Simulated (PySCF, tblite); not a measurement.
**C₂H₁₁GeNSi: geometry, infrared bands and NMR shifts**

Wanted: the infrared bands and NMR shifts of C₂H₁₁GeNSi (`CN(C)[SiH2][GeH3]`), by calculation.

The runs use tblite 0.8.0 and PySCF 2.14.0, with density-fitted response routines of our own; the level of theory stands in each step. All values are computed, except where a source is named. Atoms are numbered from 0 throughout.

### Step 1. Starting geometry

16 atoms, charge 0, multiplicity 1; geometry from: force field or distance geometry start.

Bonds of the start (Å): C0–N1 1.46, N1–C2 1.46, N1–Si3 1.81, Si3–Ge4 2.31, C0–H5 1.12, C0–H6 1.12, C0–H7 1.11, C2–H8 1.11, C2–H9 1.10, C2–H10 1.12, Si3–H11 1.48, Si3–H12 1.48, Ge4–H13 1.54, Ge4–H14 1.55, Ge4–H15 1.55.

### Step 2. Optimising the geometry with GFN2-xTB

The job: settings as JSON, then the geometry in Å.

```
{"job": {"kind": "relax", "xc": "GFN2-xTB", "basis": "xTB"}, "charge": 0, "multiplicity": 1}
C     -1.940900    -0.802200    -0.632600
N     -0.581000    -0.299900    -0.796100
C     -0.584600     1.092000    -1.225600
Si     0.284600    -0.421000     0.789200
Ge     2.546500    -0.043900     0.505900
H     -2.520600    -0.207300     0.119600
H     -2.484100    -0.743300    -1.608000
H     -1.933200    -1.862900    -0.320100
H     -1.106800     1.748000    -0.491700
H      0.439300     1.462700    -1.375400
H     -1.115100     1.176600    -2.210200
H      0.105900    -1.783700     1.351000
H     -0.268600     0.554400     1.756000
H      3.285900    -0.209300     1.850700
H      3.107100    -1.051100    -0.524300
H      2.758100     1.399900    -0.019000
```

Started as:

```sh
$ OMP_NUM_THREADS=1 python probes_run.py task.json out
```

One launch serves the whole session: the jobs run in the order shown.

What it wrote:

```text
step      E/eV     max force
  0    -448.14779    1.833
  1    -448.25333    1.071
  2    -448.33891    0.680
  3    -448.37372    0.484
  4    -448.41620    0.457
  5    -448.43821    0.360
  6    -448.46590    0.414
  7    -448.48218    0.366
  8    -448.49982    0.415
  9    -448.51374    0.411
 10    -448.52653    0.326
 11    -448.53645    0.341
 12    -448.54505    0.251
 13    -448.55184    0.200
 14    -448.55692    0.201
 15    -448.56174    0.222
 16    -448.56687    0.249
 17    -448.57214    0.216
 18    -448.57701    0.163
 19    -448.58108    0.157
 20    -448.58461    0.166
 21    -448.58782    0.153
 22    -448.59067    0.132
 23    -448.59313    0.113
 24    -448.59522    0.090
 25    -448.59675    0.092
 26    -448.59785    0.079
 27    -448.59899    0.111
 28    -448.60025    0.127
 29    -448.60157    0.110
 30    -448.60298    0.090
 31    -448.60452    0.093
 32    -448.60638    0.133
 33    -448.60868    0.158
 34    -448.61109    0.128
 35    -448.61322    0.113
 36    -448.61507    0.108
 37    -448.61695    0.115
 38    -448.61928    0.123
 39    -448.62172    0.101
 40    -448.62350    0.094
 41    -448.62453    0.070
 42    -448.62530    0.081
 43    -448.62609    0.070
 44    -448.62686    0.060
 45    -448.62764    0.059
 46    -448.62800    0.057
 47    -448.62880    0.056
 48    -448.62928    0.044
 49    -448.62962    0.044
 50    -448.62987    0.043
 51    -448.63023    0.040
 52    -448.63067    0.042
 53    -448.63104    0.036
 54    -448.63125    0.034
 55    -448.63140    0.031
 56    -448.63159    0.029
 57    -448.63182    0.030
 58    -448.63202    0.025
 59    -448.63215    0.026
 60    -448.63226    0.031
 61    -448.63243    0.033
 62    -448.63266    0.034
 63    -448.63287    0.028
 64    -448.63299    0.025
 65    -448.63307    0.028
 66    -448.63318    0.029
 67    -448.63336    0.037
 68    -448.63359    0.043
 69    -448.63384    0.037
 70    -448.63407    0.035
 71    -448.63428    0.040
 72    -448.63451    0.051
 73    -448.63474    0.043
 74    -448.63497    0.034
 75    -448.63525    0.041
 76    -448.63566    0.055
 77    -448.63629    0.069
 78    -448.63712    0.075
 79    -448.63804    0.067
 80    -448.63894    0.065
 81    -448.63976    0.057
 82    -448.64064    0.067
 83    -448.64172    0.073
 84    -448.64289    0.091
 85    -448.64137    0.164
 86    -448.64457    0.068
 87    -448.64510    0.056
 88    -448.64582    0.057
 89    -448.64619    0.070
 90    -448.64645    0.053
 91    -448.64701    0.049
 92    -448.64747    0.047
 93    -448.64795    0.051
 94    -448.64838    0.050
 95    -448.64877    0.039
 96    -448.64901    0.026
 97    -448.64915    0.023
 98    -448.64923    0.021
 99    -448.64928    0.017
100    -448.64932    0.019
101    -448.64937    0.021
102    -448.64942    0.027
103    -448.64947    0.023
104    -448.64951    0.014
105    -448.64953    0.010
```

Along the way: (not every step is listed)

```csv
step,energy from step 0 (eV),largest force (eV/Å)
0,0.0000,1.8326
1,-0.1055,1.0710
2,-0.1911,0.6796
3,-0.2259,0.4843
4,-0.2684,0.4575
5,-0.2904,0.3599
6,-0.3181,0.4143
7,-0.3344,0.3661
8,-0.3520,0.4151
17,-0.4244,0.2157
26,-0.4501,0.0791
35,-0.4654,0.1126
44,-0.4791,0.0597
53,-0.4832,0.0360
62,-0.4849,0.0341
71,-0.4865,0.0400
80,-0.4912,0.0651
89,-0.4984,0.0705
98,-0.5014,0.0207
100,-0.5015,0.0188
101,-0.5016,0.0214
102,-0.5016,0.0275
103,-0.5017,0.0228
104,-0.5017,0.0139
105,-0.5017,0.0095
```

Distances of close pairs at the start and the end, largest changes first:

```csv
bond,before (Å),after (Å),change (Å)
N1–Si3,1.810,1.715,-0.095
Ge4–H15,1.551,1.504,-0.046
Ge4–H14,1.546,1.502,-0.044
Ge4–H13,1.544,1.500,-0.043
C2–H10,1.122,1.094,-0.027
C0–H6,1.118,1.094,-0.024
C0–H5,1.121,1.096,-0.024
C0–H7,1.106,1.086,-0.020
```

The next job starts from the end point, and lists it.

### Step 3. Infrared spectrum with GFN2-xTB

The job: settings as JSON, then the geometry in Å.

```
{"job": {"kind": "ir", "xc": "GFN2-xTB", "basis": "xTB"}, "charge": 0, "multiplicity": 1}
C     -2.098473    -0.607331    -0.487032
N     -0.720290    -0.192485    -0.470143
C     -0.466862     0.915564    -1.353553
Si     0.262291    -0.584222     0.879603
Ge     2.439294     0.126430     0.479382
H     -2.763335     0.183931    -0.121126
H     -2.400739    -0.863853    -1.506271
H     -2.223620    -1.480856     0.145883
H     -1.031572     1.809857    -1.061386
H      0.595504     1.158648    -1.351349
H     -0.759699     0.649533    -2.373641
H      0.178182    -2.043244     1.018055
H     -0.202191    -0.011366     2.160599
H      3.400540    -0.362077     1.522440
H      3.098284    -0.300048    -0.801280
H      2.685086     1.610463     0.489367
```

What it wrote:

```text
mode    cm-1     km/mol
  1      48.6      0.44
  2      90.6      0.10
  3     116.7      1.07
  4     136.8      3.53
  5     188.4      0.06
  6     254.8      3.29
  7     258.9      2.20
  8     351.8     56.83
  9     366.7     42.78
 10     398.9     16.78
 11     422.4      6.65
 12     487.8     11.39
 13     583.5     36.85
 14     683.5    166.09
 15     735.2    675.52
 16     800.9    363.88
 17     858.3    125.60
 18     899.7    131.27
 19     905.1    133.96
 20    1039.8     84.93
 21    1056.2      3.03
 22    1087.9      1.01
 23    1124.8      3.54
 24    1208.9     50.78
 25    1309.5     73.30
 26    1417.1      0.90
 27    1428.1      0.17
 28    1469.3      1.52
 29    1489.4      3.08
 30    1499.0      7.56
 31    1509.1      2.96
 32    1920.2    271.08
 33    2004.0    487.58
 34    2024.9    529.02
 35    2110.4    439.34
 36    2204.6    295.13
 37    2892.0     55.46
 38    2900.9     66.97
 39    2947.9     18.50
 40    2952.7     92.58
 41    2994.6     39.90
 42    3046.0     30.99
```

The strongest bands and the atoms that carry them (share of the mass-weighted mode):

```csv
cm⁻¹,km/mol,atoms
684,166.1,"H11 21 %, H12 19 %, C2 19 %, Si3 12 %"
735,675.5,"Si3 27 %, H12 19 %, H11 18 %"
801,363.9,"H11 38 %, H12 32 %"
1920,271.1,"H15 46 %, H14 32 %, H13 21 %"
2004,487.6,"H15 48 %, H14 47 %"
2025,529.0,"H13 74 %, H14 19 %"
2110,439.3,H12 94 %
2205,295.1,H11 95 %
```

### Step 4. NMR shieldings: PBE0/pcSseg-1

Same as in step 3 but for these lines:

```diff
@@ -1,2 +1,2 @@
-{"job": {"kind": "ir", "xc": "GFN2-xTB", "basis": "xTB"}, "charge": 0, "multiplicity": 1}
+{"job": {"kind": "nmr", "xc": "PBE0", "basis": "pcSseg-1"}, "charge": 0, "multiplicity": 1}
 C     -2.098473    -0.607331    -0.487032
```

With the program's defaults for keys left out, this is: GIAO PBE0/pcSseg-1 NMR shielding, non-relativistic, gas phase.

What it wrote:

```text
coarse grid: 56504 points
cycle   1  E = -2503.2148675058  dE = -3.773e-01  |g| = 8.723e-01  |ddm| = 3.540e+00
cycle   2  E = -2503.1855648521  dE =  2.930e-02  |g| = 8.907e-01  |ddm| = 1.041e+00
cycle   3  E = -2503.2686347089  dE = -8.307e-02  |g| = 1.377e-01  |ddm| = 7.398e-01
cycle   4  E = -2503.2719821193  dE = -3.347e-03  |g| = 5.501e-02  |ddm| = 1.654e-01
cycle   5  E = -2503.2724989311  dE = -5.168e-04  |g| = 5.947e-03  |ddm| = 4.928e-02
cycle   6  E = -2503.2725053541  dE = -6.423e-06  |g| = 8.240e-04  |ddm| = 6.808e-03
final grid: 117464 points
cycle   7  E = -2503.2725376747  dE = -6.521e-08  |g| = 8.039e-04  |ddm| = 2.131e-03
cycle   8  E = -2503.2725376274  dE =  4.723e-08  |g| = 1.015e-03  |ddm| = 1.758e-03
cycle   9  E = -2503.2725378232  dE = -1.958e-07  |g| = 9.928e-05  |ddm| = 8.609e-04
cycle  10  E = -2503.2725378252  dE = -1.975e-09  |g| = 3.108e-05  |ddm| = 1.342e-04
cycle  11  E = -2503.2725378254  dE = -2.083e-10  |g| = 2.090e-06  |ddm| = 2.752e-05
converged SCF energy = -2503.2725378254

GIAO shielding tensors (ppm)
atom      isotropic    diamagn.    paramagn.     s11        s22        s33       span
  0 C      144.116     243.489     -99.373    120.834    125.282    186.232     65.398
  1 N      261.201     327.420     -66.219    227.492    261.653    294.457     66.965
  2 C      142.706     246.188    -103.482    121.338    124.946    181.835     60.496
  3 Si     387.227     881.449    -494.222    307.906    365.973    487.803    179.898
  4 Ge    1723.159    2759.028   -1035.869   1692.930   1724.881   1751.666     58.736
  5 H       29.159      28.620       0.539     24.757     26.722     35.999     11.242
  6 H       29.129      28.563       0.565     24.641     26.441     36.304     11.663
  7 H       28.892      29.272      -0.380     24.132     27.240     35.302     11.170
  8 H       29.174      30.149      -0.974     25.399     26.312     35.812     10.413
  9 H       28.976      31.704      -2.728     22.487     31.435     33.005     10.518
 10 H       29.156      29.940      -0.784     25.281     26.246     35.940     10.660
 11 H       26.669      30.068      -3.399     22.724     25.472     31.810      9.087
 12 H       26.521      29.626      -3.105     22.305     25.161     32.097      9.793
 13 H       28.809      29.514      -0.706     22.422     22.515     41.488     19.065
 14 H       28.543      30.336      -1.794     22.018     23.161     40.449     18.431
 15 H       28.508      30.374      -1.866     22.042     23.344     40.139     18.097
```

Run time: 97 s. Hardware: 1 thread of Intel Xeon at 2.50GHz, shared host; peak memory 0.77 GiB.

The references, computed at this level on geometries of the same kind, shield at (ppm): ¹H TMS 31.72, ¹³C TMS 186.9, ²⁹Si TMS 349.2, ¹⁵N NH3 267.7, ⁷³Ge GeMe4 1331. Their shielding less the atom's gives the shift. The references are single molecules in the gas phase, so shifts against H2O, NH3, PH3, H3PO4 or CFCl3 are not on the usual liquid scales and can be off by tens of ppm. Atoms listed in one row are averaged.

```csv
atoms,environment,σ (ppm),δ (ppm)
"C0, C2",methyl carbon bonded to N,143.4,43.5
"H11, H12","hydrogen on a silicon bonded to Ge, N",26.59,5.12
"H13, H14, H15",hydrogen on a germanium bonded to Si,28.62,3.10
"H5, H6, H7, H8, H9, H10",hydrogen on a methyl carbon bonded to N,29.08,2.64
N1,"nitrogen bonded to 2 C, Si",261.2,6.5
Si3,"silicon bonded to Ge, N, 2 H",387.2,-38.1
Ge4,"germanium bonded to Si, 3 H",1723,-392
```

Charges from the same density, by scheme (e):

```csv
atoms,Mulliken,IAO,Hirshfeld,ESP fit
"C0, C2",-0.07,-0.29,-0.07,-0.41
N1,-0.79,-0.50,-0.18,-0.15
Si3,0.71,0.64,0.28,0.39
Ge4,-0.29,0.14,0.19,0.01
```

Mayer bond orders: C0–N1 0.96, N1–C2 0.96, N1–Si3 0.99, Si3–Ge4 0.88.

The fields below are evaluated on a grid from the run's orbitals.

Frontier orbitals at PBE0/pcSseg-1, with the share of their density that lies nearest to each atom:

```csv
orbital,energy (eV),lies on
HOMO,-6.42,"N1 60 %; H5, H8, H12 about 7 % each"
LUMO,0.09,"Si3 18 %; H11, H12 about 12 % each; Ge4 12 %"
```

ELF in a plane through or near 8 of the atoms.

Ten even steps from '0' (0.00) to '9' (1.00):
```
0000000000000000000000000000
0000000000000000000000000000
0000000000000000000000000000
0000000000003420000000000000
0000000000038872004510000000
0000365100149983079970000000
0006999622332351199980000000
0009999845726412189950000000
0008999312872167644330000000
0005897464492583773361000000
0000122474251263544662000000
0000012111310158610231000000
0000001332009975550000000000
0000001111039983884000000000
0000000000039964885000000000
0000000000007511552000000000
0000000000000000000000000000
0000000000000000000000000000
0000000000000000000000000000
0000000000000000000000000000
```
The map spans 12.6 Å across and 9.6 Å up, centred on the molecule. Atoms in the plane (x, y in Å): C0 (2.1, 0.5), N1 (0.8, 0.0), C2 (0.7, -1.4), Si3 (-0.5, 1.1), Ge4 (-2.5, 0.0), H7 (2.2, 1.6), H9 (-0.3, -1.7), H13 (-3.7, 0.9).

log10 of the density (e/Å³) in the same plane.

Values, 10 rows by 14 columns:
```
-4.0 -4.0 -4.0 -4.0 -4.0 -4.0 -3.9 -4.0 -4.0 -4.0 -4.0 -4.0 -4.0 -4.0
-4.0 -4.0 -4.0 -4.0 -3.8 -3.0 -2.4 -2.5 -3.2 -3.7 -4.0 -4.0 -4.0 -4.0
-4.0 -3.9 -3.0 -2.6 -2.5 -1.9 -1.0 -1.2 -2.1 -1.9 -2.3 -3.7 -4.0 -4.0
-4.0 -2.9 -1.5 -0.9 -1.3 -1.0 -0.1 -0.5 -1.1 -0.1 -1.0 -2.7 -4.0 -4.0
-4.0 -2.5 -0.9  0.1  0.1 -0.2  0.4  0.0  0.0  1.1 -0.4 -2.1 -3.6 -4.0
-4.0 -2.8 -1.6 -0.6  1.8 -0.3 -0.9  0.1  0.3 -0.3 -0.6 -2.1 -3.6 -4.0
-4.0 -3.4 -2.2 -1.3 -0.8 -1.3 -0.5  0.2  0.1 -1.2 -2.0 -3.0 -4.0 -4.0
-4.0 -4.0 -3.0 -2.3 -2.1 -2.1 -0.9 -0.5 -0.4 -1.3 -2.7 -4.0 -4.0 -4.0
-4.0 -4.0 -4.0 -3.7 -3.5 -3.4 -2.6 -2.4 -2.2 -2.7 -3.7 -4.0 -4.0 -4.0
-4.0 -4.0 -4.0 -4.0 -4.0 -4.0 -4.0 -4.0 -4.0 -4.0 -4.0 -4.0 -4.0 -4.0
```
The map spans 12.6 Å across and 9.6 Å up, centred on the molecule. Atoms in the plane (x, y in Å): C0 (2.1, 0.5), N1 (0.8, 0.0), C2 (0.7, -1.4), Si3 (-0.5, 1.1), Ge4 (-2.5, 0.0), H7 (2.2, 1.6), H9 (-0.3, -1.7), H13 (-3.7, 0.9).

On the surface of density 0.002 e/bohr³ the electrostatic potential runs from -0.65 V near N1 to 0.84 V near H12.

### Step 5. Summary of results

| quantity | value |
| --- | --- |
| strongest single infrared mode (GFN2-xTB) | 735 cm⁻¹, 676 km/mol |
| zero-point energy (GFN2-xTB) | 74.7 kcal/mol |
| ¹³C shifts against TMS (PBE0/pcSseg-1, means over atoms taken as alike) | 43.5 ppm |
| ¹H shifts against TMS (PBE0/pcSseg-1, means over atoms taken as alike) | 5.12, 3.10, 2.64 ppm |
| ¹⁵N shifts against NH3 (PBE0/pcSseg-1) | 6.5 ppm |
| ²⁹Si shifts against TMS (PBE0/pcSseg-1) | -38.1 ppm |
| ⁷³Ge shifts against GeMe4 (PBE0/pcSseg-1) | -392 ppm |
| surface potential, least and greatest | -0.65 V and 0.84 V |

What this shows: The optimisation took 105 steps and gained 0.502 eV; among the close pairs (by a distance rule), N1–Si3 changed most, from 1.810 to 1.715 Å. All 42 modes are real, so the xTB geometry is a minimum. The strongest single mode, at 735 cm⁻¹, has its largest shares on Si3, H12 and H11 (the list is cut at 3 atoms). GFN2-xTB is a fitted tight-binding method: band positions and strengths are rough. Its intensities can rank the bands wrongly. At PBE0/pcSseg-1: The widest tensor belongs to Si3: span 180 ppm, with a paramagnetic part of -494 ppm. Spin-orbit coupling is left out, which matters for shieldings and couplings at and beside the heavy atoms.
